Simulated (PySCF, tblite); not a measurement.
**C₄H₁₂AsBO: geometry, infrared bands and NMR shifts**

Aim: predict the infrared bands and NMR shifts of C₄H₁₂AsBO (`CCO[C@@H]1[BH2-][AsH2+]C1`).

Computed with tblite 0.8.0 and PySCF 2.14.0, with density-fitted response routines of our own, on a single molecule in the gas phase. Atoms are numbered from 0 throughout.

### Step 1. The molecule as given

19 atoms, charge 0, multiplicity 1; geometry from: force field or distance geometry start.

Bonds of the start (Å): C0–C1 1.49, C1–O2 1.37, O2–C3 1.39, C3–B4 1.59, B4–As5 2.06, As5–C6 1.96, C6–C3 1.52, C0–H7 1.12, C0–H8 1.12, C0–H9 1.10, C1–H10 1.10, C1–H11 1.13, C3–H12 1.11, B4–H13 1.18, B4–H14 1.18, As5–H15 1.53, As5–H16 1.56, C6–H17 1.10, C6–H18 1.12.

### Step 2. Optimising the geometry with GFN2-xTB

What the job is given:

```
{"job": {"kind": "relax", "xc": "GFN2-xTB", "basis": "xTB"}, "charge": 0, "multiplicity": 1}
C      2.515200     0.420900     0.228100
C      1.851900    -0.865200    -0.136000
O      0.655900    -1.124800     0.471600
C     -0.343400    -0.204300     0.193900
B     -1.236100     0.297200     1.411000
As    -2.407300     0.958000    -0.149300
C     -1.600200    -0.810000    -0.403900
H      1.928300     1.054300     0.934000
H      2.772100     1.022400    -0.677300
H      3.458600     0.199200     0.751900
H      1.719900    -0.907000    -1.228700
H      2.544500    -1.698400     0.189000
H     -0.045800     0.636200    -0.464500
H     -1.723400    -0.529100     2.098400
H     -0.842500     1.217700     2.042700
H     -3.916400     0.993600     0.129000
H     -1.779100     2.102700    -1.006800
H     -2.057600    -1.658500     0.122100
H     -1.504600    -1.095600    -1.482400
```

Run with:

```bash
> OMP_NUM_THREADS=1 python probes_run.py task.json out
```

One launch serves the whole session: the jobs run in the order shown.

Output:

```text
step      E/eV     max force
  0    -604.84804    3.541
  1    -605.29415    1.712
  2    -605.62739    1.473
  3    -605.92570    1.236
  4    -606.10139    1.011
  5    -606.20583    0.788
  6    -606.28789    0.949
  7    -606.35445    0.831
  8    -606.42080    0.709
  9    -606.47267    0.541
 10    -606.50360    0.402
 11    -606.53604    0.451
 12    -606.57030    0.570
 13    -606.60138    0.552
 14    -606.63030    0.397
 15    -606.65524    0.418
 16    -606.67620    0.379
 17    -606.69782    0.466
 18    -606.71991    0.398
 19    -606.73755    0.314
 20    -606.75378    0.287
 21    -606.76973    0.326
 22    -606.78384    0.342
 23    -606.79687    0.261
 24    -606.80833    0.255
 25    -606.81656    0.450
 26    -606.82704    0.446
 27    -606.83702    0.300
 28    -606.85000    0.192
 29    -606.85610    0.251
 30    -606.86789    0.357
 31    -606.87854    0.341
 32    -606.88956    0.204
 33    -606.89586    0.160
 34    -606.89980    0.144
 35    -606.90342    0.204
 36    -606.90638    0.136
 37    -606.90902    0.114
 38    -606.91108    0.111
 39    -606.91334    0.125
 40    -606.91573    0.126
 41    -606.91903    0.168
 42    -606.92137    0.135
 43    -606.92301    0.087
 44    -606.92448    0.111
 45    -606.92633    0.120
 46    -606.92809    0.123
 47    -606.92921    0.083
 48    -606.92986    0.058
 49    -606.93052    0.063
 50    -606.93140    0.096
 51    -606.93230    0.100
 52    -606.93293    0.059
 53    -606.93334    0.051
 54    -606.93375    0.060
 55    -606.93434    0.097
 56    -606.93504    0.102
 57    -606.93570    0.090
 58    -606.93632    0.092
 59    -606.93709    0.081
 60    -606.93816    0.122
 61    -606.93941    0.129
 62    -606.94045    0.080
 63    -606.94114    0.054
 64    -606.94167    0.054
 65    -606.94221    0.069
 66    -606.94274    0.067
 67    -606.94319    0.045
 68    -606.94362    0.052
 69    -606.94407    0.062
 70    -606.94449    0.058
 71    -606.94483    0.053
 72    -606.94514    0.036
 73    -606.94545    0.040
 74    -606.94573    0.045
 75    -606.94604    0.049
 76    -606.94632    0.042
 77    -606.94660    0.035
 78    -606.94690    0.046
 79    -606.94725    0.050
 80    -606.94773    0.076
 81    -606.94845    0.092
 82    -606.94951    0.089
 83    -606.95096    0.090
 84    -606.95299    0.125
 85    -606.95633    0.165
 86    -606.96337    0.317
 87    -606.97641    0.635
 88    -606.96576    1.376
 89    -606.94961    1.488
 90    -607.00027    0.817
 91    -607.06723    1.042
 92    -607.11284    1.035
 93    -607.18803    1.103
 94    -607.20786    0.850
 95    -607.27225    0.895
 96    -607.30347    0.592
 97    -607.34194    0.367
 98    -607.36844    0.276
 99    -607.38501    0.226
100    -607.39206    0.196
101    -607.39735    0.166
102    -607.40257    0.157
103    -607.40757    0.153
104    -607.41260    0.176
105    -607.41754    0.189
106    -607.42356    0.155
107    -607.43019    0.167
108    -607.43588    0.198
109    -607.44111    0.207
110    -607.44733    0.168
111    -607.45385    0.195
112    -607.45921    0.152
113    -607.46264    0.124
114    -607.46525    0.121
115    -607.46740    0.102
116    -607.46944    0.109
117    -607.47174    0.105
118    -607.47511    0.133
119    -607.47776    0.159
120    -607.48251    0.188
121    -607.48886    0.208
122    -607.49747    0.202
123    -607.50539    0.208
124    -607.51009    0.213
125    -607.51216    0.140
126    -607.51505    0.122
127    -607.51752    0.104
128    -607.52055    0.179
129    -607.52195    0.112
130    -607.52357    0.119
131    -607.52603    0.121
132    -607.52737    0.097
133    -607.52969    0.100
134    -607.53125    0.111
135    -607.53277    0.098
136    -607.53421    0.108
137    -607.53548    0.096
138    -607.53659    0.081
139    -607.53755    0.078
140    -607.53804    0.046
141    -607.53845    0.046
142    -607.53876    0.046
143    -607.53914    0.060
144    -607.53951    0.050
145    -607.53978    0.036
146    -607.53995    0.035
147    -607.54006    0.025
148    -607.54015    0.017
149    -607.54021    0.016
150    -607.54025    0.015
151    -607.54028    0.016
152    -607.54032    0.013
153    -607.54036    0.012
154    -607.54039    0.011
155    -607.54041    0.011
156    -607.54042    0.010
```

Step by step: (not every step is listed)

| step | energy from step 0 (eV) | largest force (eV/Å) |
| --- | --- | --- |
| 0 | 0.0000 | 3.5410 |
| 1 | -0.4461 | 1.7119 |
| 2 | -0.7794 | 1.4725 |
| 3 | -1.0777 | 1.2365 |
| 4 | -1.2534 | 1.0113 |
| 5 | -1.3578 | 0.7885 |
| 6 | -1.4398 | 0.9486 |
| 7 | -1.5064 | 0.8306 |
| 8 | -1.5728 | 0.7088 |
| 22 | -1.9358 | 0.3424 |
| 36 | -2.0583 | 0.1362 |
| 50 | -2.0834 | 0.0964 |
| 64 | -2.0936 | 0.0536 |
| 78 | -2.0989 | 0.0461 |
| 92 | -2.2648 | 1.0348 |
| 106 | -2.5755 | 0.1548 |
| 120 | -2.6345 | 0.1877 |
| 134 | -2.6832 | 0.1114 |
| 148 | -2.6921 | 0.0170 |
| 151 | -2.6922 | 0.0161 |
| 152 | -2.6923 | 0.0128 |
| 153 | -2.6923 | 0.0122 |
| 154 | -2.6924 | 0.0107 |
| 155 | -2.6924 | 0.0108 |
| 156 | -2.6924 | 0.0098 |

Close pairs (by a distance rule), those that changed most:

| bond | before (Å) | after (Å) | change (Å) |
| --- | --- | --- | --- |
| B4–As5 | 2.060 | 3.881 | +1.821 |
| O2–B4 | 2.546 | 1.575 | -0.971 |
| O2–C3 | 1.387 | 1.462 | +0.075 |
| As5–H16 | 1.562 | 1.509 | -0.053 |
| C1–O2 | 1.366 | 1.419 | +0.053 |
| C1–H11 | 1.131 | 1.096 | -0.035 |
| C3–B4 | 1.591 | 1.558 | -0.032 |
| C0–H8 | 1.117 | 1.087 | -0.030 |

The next job starts from the end point, and lists it.

### Step 3. Harmonic vibrations with GFN2-xTB

What the job is given:

```
{"job": {"kind": "ir", "xc": "GFN2-xTB", "basis": "xTB"}, "charge": 0, "multiplicity": 1}
C      2.596815     0.319658     0.427427
C      1.674706    -0.826796     0.039091
O      0.380782    -0.824360     0.622012
C     -0.577944     0.208886     0.235584
B     -0.198830     0.117217     1.744286
As    -3.252057     0.985873    -0.488628
C     -1.814738    -0.381892    -0.390315
H      2.783072     0.312199     1.497585
H      2.166142     1.280265     0.156080
H      3.543198     0.203439    -0.094884
H      1.547883    -0.847875    -1.051651
H      2.122305    -1.777950     0.350673
H     -0.111356     0.956913    -0.407296
H     -0.893646    -0.505876     2.461202
H      0.546947     0.903355     2.200818
H     -4.083750     0.171799    -1.449392
H     -2.652809     1.698086    -1.676250
H     -2.175108    -1.200504     0.237127
H     -1.611415    -0.783187    -1.390601
```

Output:

```text
mode    cm-1     km/mol
  1      43.3      1.83
  2      69.5      0.66
  3     112.8      1.10
  4     130.7      0.20
  5     184.8      0.77
  6     221.8      0.69
  7     278.2      2.05
  8     307.1      6.69
  9     376.7      5.47
 10     457.1      3.14
 11     545.0     16.75
 12     617.7     44.78
 13     675.3      1.59
 14     722.1     33.71
 15     780.0     20.15
 16     804.3     12.68
 17     841.6      2.82
 18     849.6     36.66
 19     878.0     80.06
 20     934.5     12.67
 21     950.2    119.12
 22     991.9     15.87
 23    1017.8    147.81
 24    1039.8     22.03
 25    1092.4     20.31
 26    1099.0     89.34
 27    1132.9      2.87
 28    1156.7      9.63
 29    1183.5      1.58
 30    1191.5     35.48
 31    1234.9     44.62
 32    1275.5      2.23
 33    1335.8     26.67
 34    1345.5      4.83
 35    1404.1     18.53
 36    1449.9      0.91
 37    1466.8      0.43
 38    1482.2      3.58
 39    1493.7      6.13
 40    1879.7    962.75
 41    1892.2    568.78
 42    2580.1    149.68
 43    2598.6    187.40
 44    2880.1     58.65
 45    2907.6     39.77
 46    2939.3     30.09
 47    2949.3     34.61
 48    2954.5     79.49
 49    3044.2     30.66
 50    3047.1     18.93
 51    3058.5     13.45
```

The strongest bands and the atoms that carry them (share of the mass-weighted mode):

| cm⁻¹ | km/mol | atoms |
| --- | --- | --- |
| 878 | 80.1 | H13 26 %, H14 17 %, C3 11 %, B4 10 % |
| 950 | 119.1 | H14 37 %, H13 26 %, B4 16 % |
| 1018 | 147.8 | H15 49 %, H16 49 % |
| 1099 | 89.3 | C1 42 %, O2 23 %, C0 13 % |
| 1880 | 962.8 | H16 51 %, H15 48 % |
| 1892 | 568.8 | H15 51 %, H16 48 % |
| 2580 | 149.7 | H13 66 %, H14 30 % |
| 2599 | 187.4 | H14 62 %, H13 27 %, B4 11 % |

The optimised geometry no longer has the bonds of the starting formula, so what follows describes that rearranged structure.

### Step 4. NMR shieldings: PBE0/pcSseg-1

Settings changed since step 3:

```diff
@@ -1,2 +1,2 @@
-{"job": {"kind": "ir", "xc": "GFN2-xTB", "basis": "xTB"}, "charge": 0, "multiplicity": 1}
+{"job": {"kind": "nmr", "xc": "PBE0", "basis": "pcSseg-1"}, "charge": 0, "multiplicity": 1}
 C      2.596815     0.319658     0.427427
```

Method: GIAO PBE0/pcSseg-1 NMR shielding, non-relativistic, gas phase.

Output:

```text
coarse grid: 68080 points
cycle   1  E = -2494.6262971125  dE = -1.274e-01  |g| = 8.004e-01  |ddm| = 3.767e+00
cycle   2  E = -2494.6174810641  dE =  8.816e-03  |g| = 7.029e-01  |ddm| = 9.262e-01
cycle   3  E = -2494.6828275261  dE = -6.535e-02  |g| = 1.848e-01  |ddm| = 6.284e-01
cycle   4  E = -2494.6887630572  dE = -5.936e-03  |g| = 5.893e-02  |ddm| = 1.685e-01
cycle   5  E = -2494.6893232933  dE = -5.602e-04  |g| = 9.826e-03  |ddm| = 4.154e-02
cycle   6  E = -2494.6893436661  dE = -2.037e-05  |g| = 3.556e-03  |ddm| = 1.160e-02
cycle   7  E = -2494.6893467867  dE = -3.121e-06  |g| = 7.161e-04  |ddm| = 3.645e-03
final grid: 144792 points
cycle   8  E = -2494.6893246682  dE = -5.574e-08  |g| = 8.434e-04  |ddm| = 2.621e-03
cycle   9  E = -2494.6893245136  dE =  1.546e-07  |g| = 1.178e-03  |ddm| = 1.735e-03
cycle  10  E = -2494.6893248416  dE = -3.280e-07  |g| = 1.203e-04  |ddm| = 9.830e-04
cycle  11  E = -2494.6893248445  dE = -2.880e-09  |g| = 2.126e-05  |ddm| = 9.837e-05
cycle  12  E = -2494.6893248446  dE = -6.457e-11  |g| = 7.167e-06  |ddm| = 2.443e-05
converged SCF energy = -2494.6893248446

GIAO shielding tensors (ppm)
atom      isotropic    diamagn.    paramagn.     s11        s22        s33       span
  0 C      172.813     250.148     -77.335    159.537    177.652    181.251     21.715
  1 C      116.380     243.863    -127.483     80.079     97.247    171.814     91.734
  2 O      321.706     400.087     -78.380    215.645    325.778    423.696    208.051
  3 C      115.854     252.672    -136.818     69.425    112.101    166.036     96.611
  4 B      113.395     195.430     -82.034     86.879    122.246    131.060     44.182
  5 As    1750.819    2872.737   -1121.918   1606.028   1708.586   1937.843    331.815
  6 C      162.822     246.808     -83.986    141.566    160.443    186.456     44.890
  7 H       30.270      29.570       0.700     25.622     29.037     36.151     10.529
  8 H       30.424      31.817      -1.393     25.601     31.011     34.660      9.059
  9 H       31.024      27.985       3.039     26.825     27.630     38.616     11.792
 10 H       27.707      31.871      -4.164     21.993     27.952     33.177     11.184
 11 H       27.389      29.279      -1.890     21.765     26.673     33.728     11.962
 12 H       28.915      35.222      -6.307     21.801     30.829     34.117     12.315
 13 H       29.584      32.225      -2.641     27.232     28.059     33.460      6.228
 14 H       29.218      32.867      -3.650     25.965     30.223     31.465      5.500
 15 H       28.556      27.686       0.869     21.238     23.972     40.458     19.220
 16 H       28.816      28.577       0.239     21.265     25.283     39.901     18.636
 17 H       30.383      31.004      -0.621     24.552     30.449     36.148     11.596
 18 H       28.615      31.395      -2.780     21.908     29.617     34.320     12.413
```

Wall time 87 s (1 thread of Arm Neoverse N1, shared host); peak memory 0.89 GiB.

Shifts follow as δ = σ(reference) − σ, with reference shieldings (ppm) from runs at the same level and on the same kind of geometry: 1H TMS 31.72, 13C TMS 186.9, 17O H2O 336.1, 11B BF3·OEt2 100.1, 75As AsH3 1989. The references are single molecules in the gas phase, so shifts against H2O, NH3, PH3, H3PO4 or CFCl3 are not on the usual liquid scales and can be off by tens of ppm. Shifts against hydride references such as AlH4− lie on their own scale. Each atom is listed at this fixed geometry, with no averaging over motion; a spectrum would average atoms that exchange fast.

| atoms | σ (ppm) | δ (ppm) |
| --- | --- | --- |
| C3 | 115.9 | 71.1 |
| C1 | 116.4 | 70.5 |
| C6 | 162.8 | 24.1 |
| C0 | 172.8 | 14.1 |
| H11 | 27.39 | 4.33 |
| H10 | 27.71 | 4.01 |
| H15 | 28.56 | 3.16 |
| H18 | 28.62 | 3.10 |
| H16 | 28.82 | 2.90 |
| H12 | 28.92 | 2.80 |
| H14 | 29.22 | 2.50 |
| H13 | 29.58 | 2.13 |
| H7 | 30.27 | 1.45 |
| H17 | 30.38 | 1.33 |
| H8 | 30.42 | 1.29 |
| H9 | 31.02 | 0.69 |
| O2 | 321.7 | 14.4 |
| B4 | 113.4 | -13.3 |
| As5 | 1751 | 238 |

Charges from the same density, by scheme (e):

| atoms | Mulliken | IAO | Hirshfeld | ESP fit |
| --- | --- | --- | --- | --- |
| C0 | -0.33 | -0.43 | -0.11 | -0.30 |
| C1 | 0.02 | -0.05 | 0.03 | 0.25 |
| O2 | -0.47 | -0.22 | -0.01 | -0.26 |
| C3 | -0.15 | -0.06 | -0.04 | -0.13 |
| B4 | 0.16 | -0.13 | -0.01 | 0.09 |
| As5 | 0.00 | 0.23 | 0.14 | -0.14 |
| C6 | -0.30 | -0.42 | -0.12 | -0.15 |

Mayer bond orders: C0–C1 1.08, C1–O2 0.83, O2–C3 0.66, C3–B4 0.83, B4–As5 0.00, As5–C6 1.01, C6–C3 1.04.


Orbitals, density, ELF and potential are computed afterwards from the orbital file.

Frontier orbitals at PBE0/pcSseg-1, with the share of their density that lies nearest to each atom:

| orbital | energy (eV) | lies on |
| --- | --- | --- |
| HOMO | -7.30 | As5 53 %; C6 8 %; H15, H16, H18 about 8 % each |
| LUMO | 0.54 | As5 29 %; H16, H18 about 13 % each; H15 11 % |

ELF in a plane through or near 5 of the atoms.

Ten even steps from '0' (0.00) to '9' (1.00):
```
0000000000000000000000000000
0000000000000000000000000000
0000000000000000000000000000
0000000000000000000000000000
0000000000000000000000000000
0000002410000000000000000000
0000069981000000000220000000
0000099994100174000442563000
0000079984410598112446896000
0000002621510597446132885000
0000006997100331546262641000
0000029997012499414425741000
0000007991275168302788841000
0000000100898124100578620000
0000000000786577100122100000
0000000000232488300000000000
0000000000000155100000000000
0000000000000000000000000000
0000000000000000000000000000
0000000000000000000000000000
```
The map spans 13.9 Å across and 10.2 Å up, centred on the molecule. Atoms in the plane (x, y in Å): C0 (-2.6, 0.4), C3 (0.6, -0.2), B4 (-0.2, -1.6), H7 (-3.0, -0.6), H9 (-3.3, 1.2).

On the surface of density 0.002 e/bohr³ the electrostatic potential runs from -0.99 to 1.14 V.

### Step 5. Results

| quantity | value |
| --- | --- |
| strongest single infrared mode (GFN2-xTB) | 1880 cm⁻¹, 963 km/mol |
| zero-point energy (GFN2-xTB) | 94.2 kcal/mol |
| 13C shifts against TMS (PBE0/pcSseg-1) | 71.1, 70.5, 24.1, 14.1 ppm |
| 1H shifts against TMS (PBE0/pcSseg-1) | 4.33, 4.01, 3.16, 3.10, 2.90, 2.80, 2.50, 2.13, 1.45, 1.33, 1.29, 0.69 ppm |
| 17O shifts against H2O (PBE0/pcSseg-1) | 14.4 ppm |
| 11B shifts against BF3·OEt2 (PBE0/pcSseg-1) | -13.3 ppm |
| 75As shifts against AsH3 (PBE0/pcSseg-1) | 238 ppm |
| surface potential, least and greatest | -0.99 V and 1.14 V |

The optimisation took 156 steps and gained 2.692 eV; among the close pairs (by a distance rule), B4–As5 changed most, from 2.060 to 3.881 Å. All 51 modes are real, so the xTB geometry is a minimum. The strongest single mode, at 1880 cm⁻¹, moves mainly H16 and H15. GFN2-xTB is a fitted tight-binding method: band positions and strengths are rough. Its intensities can rank the bands wrongly. The structure rearranged or came apart on optimisation; the results belong to the end geometry, not to the formula as drawn. Shifts at one fixed geometry are not the observed spectrum, which averages over the motion. At PBE0/pcSseg-1: Shielding is most anisotropic at As5 (span 332 ppm, paramagnetic term -1122 ppm). Spin-orbit coupling is left out, which matters for shieldings and couplings at and beside the heavy atoms.
